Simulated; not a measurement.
# KTaO2: from a guess to a relaxed structure, part 2 of 2

The task: take a trial cell of KTaO2 to zero force and stress.

DFT PBE, scalar-relativistic, plane waves, PAW.

### Step 4. Relaxation on the finer mesh

The end of the coarse run is made exact in the group found at a tolerance of 0.06 Å and reduced to its primitive cell.

input.yaml

```yaml
crystal:
  lattice:
    - [3.006251979, 0.0, 0.0]
    - [-1.5031259895, 2.603490584, 0.0]
    - [0.0, 0.0, 13.2860083907]
  atoms:
    - { symbol: K, position: [0.0, 0.0, 0.0] }
    - { symbol: K, position: [0.0, 0.0, 0.5] }
    - { symbol: Ta, position: [0.0, 0.0, 0.25] }
    - { symbol: Ta, position: [0.0, 0.0, 0.75] }
    - { symbol: O, position: [0.3333333333, 0.6666666667, 0.1513812421] }
    - { symbol: O, position: [0.3333333333, 0.6666666667, 0.3486187579] }
    - { symbol: O, position: [0.6666666667, 0.3333333333, 0.6513812421] }
    - { symbol: O, position: [0.6666666667, 0.3333333333, 0.8486187579] }
basis:
  ecutwfc: 420
kpoints:
  mp_grid: { grid: [12, 12, 2] }
hamiltonian:
  xc: pbe
scf:
  occupations: { method: gaussian, width: 0.02 }
output:
  forces: true
  stress: true
  eigenvalues: true
  write_density: true
  write_potential: true
  elf: true
  volumetric_format: npy
relax:
  adjacent_minimum: "off"
  f_tol: 0.01
  max_steps: 80
  cell: { stress_tol: 0.05 }
```

The run is started by

```console
dft run input.yaml --threads 1 --pin off --max-ram 2560MiB --backend cpu --events-out ev --progress --plain --runs-dir out
```

Log, cut to the lines that bear on the results:

```text
Warning: RAYON_NUM_THREADS=1 ignored (pool sized by the plan → 1); use --threads N
[...]
Pseudopotentials: kind: paw
Pseudopotential: K, paw, valence charge 9, recommended cutoff 420 eV (normal), K.paw
Pseudopotential: Ta, paw, valence charge 13, recommended cutoff 420 eV (normal), Ta.paw
Pseudopotential: O, paw, valence charge 6, recommended cutoff 420 eV (normal), O.paw
Functional definition: PBE
[...]
Crystal: 8 atoms, lattice volume = 103.986 Å³
Basis set: ecut = 420 eV, 1965 PW (Γ), exchange–correlation on 48×48×180 points (8 copies of the dense FFT grid, shifted against one another)
Bands: 42, of which v1, the nominal top of the filled ones, is band 34 counted from 1 (33 counted from 0)
Symmetry: 24 space group operations
Space group: P63/mmc (ITA 194), of the structure as read, at distance tolerance 4.7e-5 Å
k-points: 38 of 288
[...]
  F+E_penalty+E_count = -25215.96801133 eV   max|allowed force component| = 3.621e-3 eV/Å   (the final SCF, on the basis selected at the relaxed cell)
  cell:  # Å, volume = 103.9146 Å³
    - [3.0057299249420937, 0.0, 0.0]
    - [-1.5028649624710468, 2.6030384719149473, 0.0]
    - [0.0, 0.0, 13.28146724985152]
  atoms:
    - { symbol: K, position: [2.5737595201075155e-35, 1.8108442714098366e-35, 0.0] }
    - { symbol: K, position: [2.1114163018752171e-35, 8.861578349452394e-36, 0.49999999999999994] }
    - { symbol: Ta, position: [-1.0534065077551627e-34, -1.8532257330811304e-34, 0.24999999999999997] }
    - { symbol: Ta, position: [-6.70743088595921e-36, 1.1943866471001052e-35, 0.75] }
    - { symbol: O, position: [0.33333333333333326, 0.6666666666666666, 0.15133714897253975] }
    - { symbol: O, position: [0.33333333333333326, 0.6666666666666666, 0.3486628510274602] }
    - { symbol: O, position: [0.6666666666666666, 0.3333333333333333, 0.6513371489725396] }
    - { symbol: O, position: [0.6666666666666666, 0.3333333333333333, 0.8486628510274602] }
```

Wall time 61 s (1 thread of Intel Xeon at 2.50GHz (Skylake/Cascade Lake), shared host); peak memory 0.48 GiB.

Relaxation path:

| step | energy from step 1 (eV/cell) | largest force component (eV/Å) | pressure (GPa) | volume (Å³) |
| --- | --- | --- | --- | --- |
| 1 | 0.0000 | 0.0007 | -0.05 | 103.99 |
| 2 | -0.0002 | 0.0036 | 0.03 | 103.91 |
| 3 | 0.0000 | 0.0036 | 0.03 | 103.91 |

Step 1 is the start. Step 3 repeats the geometry before it on a plane-wave basis chosen anew for that cell, so its energy need not be comparable with the rows above.

|  | before | after | change |
| --- | --- | --- | --- |
| a (Å) | 3.006 | 3.006 | 0.0 % |
| b (Å) | 3.006 | 3.006 | 0.0 % |
| c (Å) | 13.286 | 13.281 | 0.0 % |
| volume (Å³/atom) | 13.00 | 12.99 | -0.1 % |
| shortest distance (Å) | 2.175 | 2.175 | 0.0 % |
| space group (0.01 Å) | P6_3/mmc | P6_3/mmc | same |

The run keeps the 24 symmetry operations of the start, so it could not have lowered the symmetry.

Density in a lattice plane of the grid's cell (edges 3.01 and 13.28 Å, at 0.000 of the third edge), which holds K and Ta.

Ten even steps from ' ' (0.06 e/Å³) to '@' (4.17 e/Å³):
```
==::      ::
            
      ..    
##--      --
##@@..  ..@@
##--      --
      ..    
            
==::      ::
@@##      ##
==::      ::
            
      ..    
##--      --
##@@..  ..@@
##--      --
      ..    
            
==::      ::
@@##..  ..##
```
Columns run along the first of these edges and rows up along the second, over one cell in 6 and 20 even steps from the bottom left corner. Atoms in the plane (fractional): K at (0.00, 0.00), K at (0.00, 0.50), Ta at (1.00, 0.25), Ta at (1.00, 0.75).

ELF in the same plane.

Ten even steps from '0' (0.02) to '9' (0.87):
```
992029
002520
115751
851315
073337
951315
115751
002520
992029
697079
992029
002520
115751
951315
073337
851315
115751
002520
992029
597079
```
Columns run along the first of these edges and rows up along the second, over one cell in 6 and 20 even steps from the bottom left corner. Atoms in the plane (fractional): K at (0.00, 0.00), K at (0.00, 0.50), Ta at (1.00, 0.25), Ta at (1.00, 0.75).

Both are smooth fields of the valence electrons: close to the nuclei they are not physical.

The highest ELF values outside the cores: 0.86 in the shell around O, 0.6 Å from O; 0.85 between the atoms, 1.6 Å from Ta.

### Step 5. Changing settings: xc rpbe, dispersion d4, ecutwfc left out

input.yaml

```yaml
crystal:
  lattice:
    - [3.0057299249, 0.0, 0.0]
    - [-1.5028649625, 2.6030384719, 0.0]
    - [0.0, 0.0, 13.2814672499]
  atoms:
    - { symbol: K, position: [0.0, 0.0, 0.0] }
    - { symbol: K, position: [0.0, 0.0, 0.5] }
    - { symbol: Ta, position: [0.0, 0.0, 0.25] }
    - { symbol: Ta, position: [0.0, 0.0, 0.75] }
    - { symbol: O, position: [0.3333333333, 0.6666666667, 0.151337149] }
    - { symbol: O, position: [0.3333333333, 0.6666666667, 0.348662851] }
    - { symbol: O, position: [0.6666666667, 0.3333333333, 0.651337149] }
    - { symbol: O, position: [0.6666666667, 0.3333333333, 0.848662851] }
kpoints:
  mp_grid: { grid: [12, 12, 2] }
hamiltonian:
  xc: rpbe
  dispersion: d4
scf:
  occupations: { method: gaussian, width: 0.02 }
output:
  forces: true
  eigenvalues: true
  stress: true
```

The run is started by

```console
dft run input.yaml --threads 1 --pin off --max-ram 2560MiB --backend cpu --events-out ev --progress --plain --runs-dir out
```

Log, cut to the lines that bear on the results:

```text
Warning: RAYON_NUM_THREADS=1 ignored (pool sized by the plan → 1); use --threads N
[...]
[... 4 set-up lines as earlier in the session ...]
Functional definition: RPBE
[...]
Crystal: 8 atoms, lattice volume = 103.915 Å³
Basis set: ecut = 420 eV, 1965 PW (Γ), exchange–correlation on 48×48×180 points (8 copies of the dense FFT grid, shifted against one another)
Bands: 42, of which v1, the nominal top of the filled ones, is band 34 counted from 1 (33 counted from 0)
[... 2 set-up lines as earlier in the session ...]
k-points: 38 of 288
[...]
SCF iter   7: F=-25258.795632 eV  HF=-25258.795631 eV  |F-HF|=1.38e-8  |Δ(HF+E_count)|=   8.15e-7  Δρ=4.66e-6  dr2=3.71e-8  ethr=1.47e-10  ⟨swp⟩=10.2  Hψ=7348  notcnv=0
[...]
SCF converged after 7 iterations
Free energy (F): -25258.795632 eV
[...]
E sigma→0 (E₀):  -25258.795632 eV
Fermi energy:    14.945040 eV
[...]
--- Forces (eV/Å), atoms counted from 1 ---
  atom   1  K     -0.00000000    -0.00000000     0.00000000
  atom   2  K      0.00000000    -0.00000000     0.00000000
  atom   3  Ta    -0.00000000    -0.00000000     0.00000000
  atom   4  Ta     0.00000000     0.00000000     0.00000000
  atom   5  O     -0.00000000    -0.00000000    -0.05888703
  atom   6  O     -0.00000000    -0.00000000     0.05888703
  atom   7  O      0.00000000     0.00000000    -0.05888703
  atom   8  O     -0.00000000     0.00000000     0.05888703
[...]
--- Stress (GPa, compression-positive) ---
       -0.698538       0.000000       0.000000
        0.000000      -0.698538       0.000000
        0.000000       0.000000       0.808863
  P = ⅓ Tr σ = -0.1961 GPa (-1.961 kbar)
--- Band table (eV; the first three rows and the last of 38) ---
[...]
```

It took 19 s on 1 thread of Intel Xeon at 2.50GHz (Skylake/Cascade Lake), shared host; peak memory 0.46 GiB.

```tsv
run	ending	energy change	pressure (GPa)	gap (eV)	force (eV/Å)	cycles	time
step 4	converged	-	0.0	1.19	0.00	-	61 s
variant	converged	not comparable	-0.2	1.25	0.06	7	19 s
```

Total energies don't compare across a change of functional; the gap on the mesh goes from 1.19 to 1.25 eV and the largest force goes from 0.00 to 0.06 eV/Å. The dispersion term changed too.

### Step 6. Outcome

What follows sums up all 2 parts. Changes of volume or cell count from the first structure of part 1.

| quantity | value |
| --- | --- |
| symmetry at the end (tolerance 0.02 Å) | space group P6_3/mmc (No. 194) |
| conventional cell | a = 3.006 Å, b = 3.006 Å, c = 13.281 Å, α = 90.00°, β = 90.00°, γ = 120.00° |
| volume | 12.99 Å³/atom |
| energy over the elements (uncorrected; H, N, O, F and Cl as molecules) | -2.00 eV/atom |
| gap on the mesh | 1.19 eV |

In words: The space group P6_3/mmc (No. 194) is kept, and the volume per atom shrinks by 14.9 % from the first guess. It lies below the elements, which doesn't yet make it stable: competing phases were not computed in this session. No finished test with a distortion of lower symmetry is shown, so the end may be a saddle point. These runs have no spin-orbit coupling; with Ta it would split and shift bands.
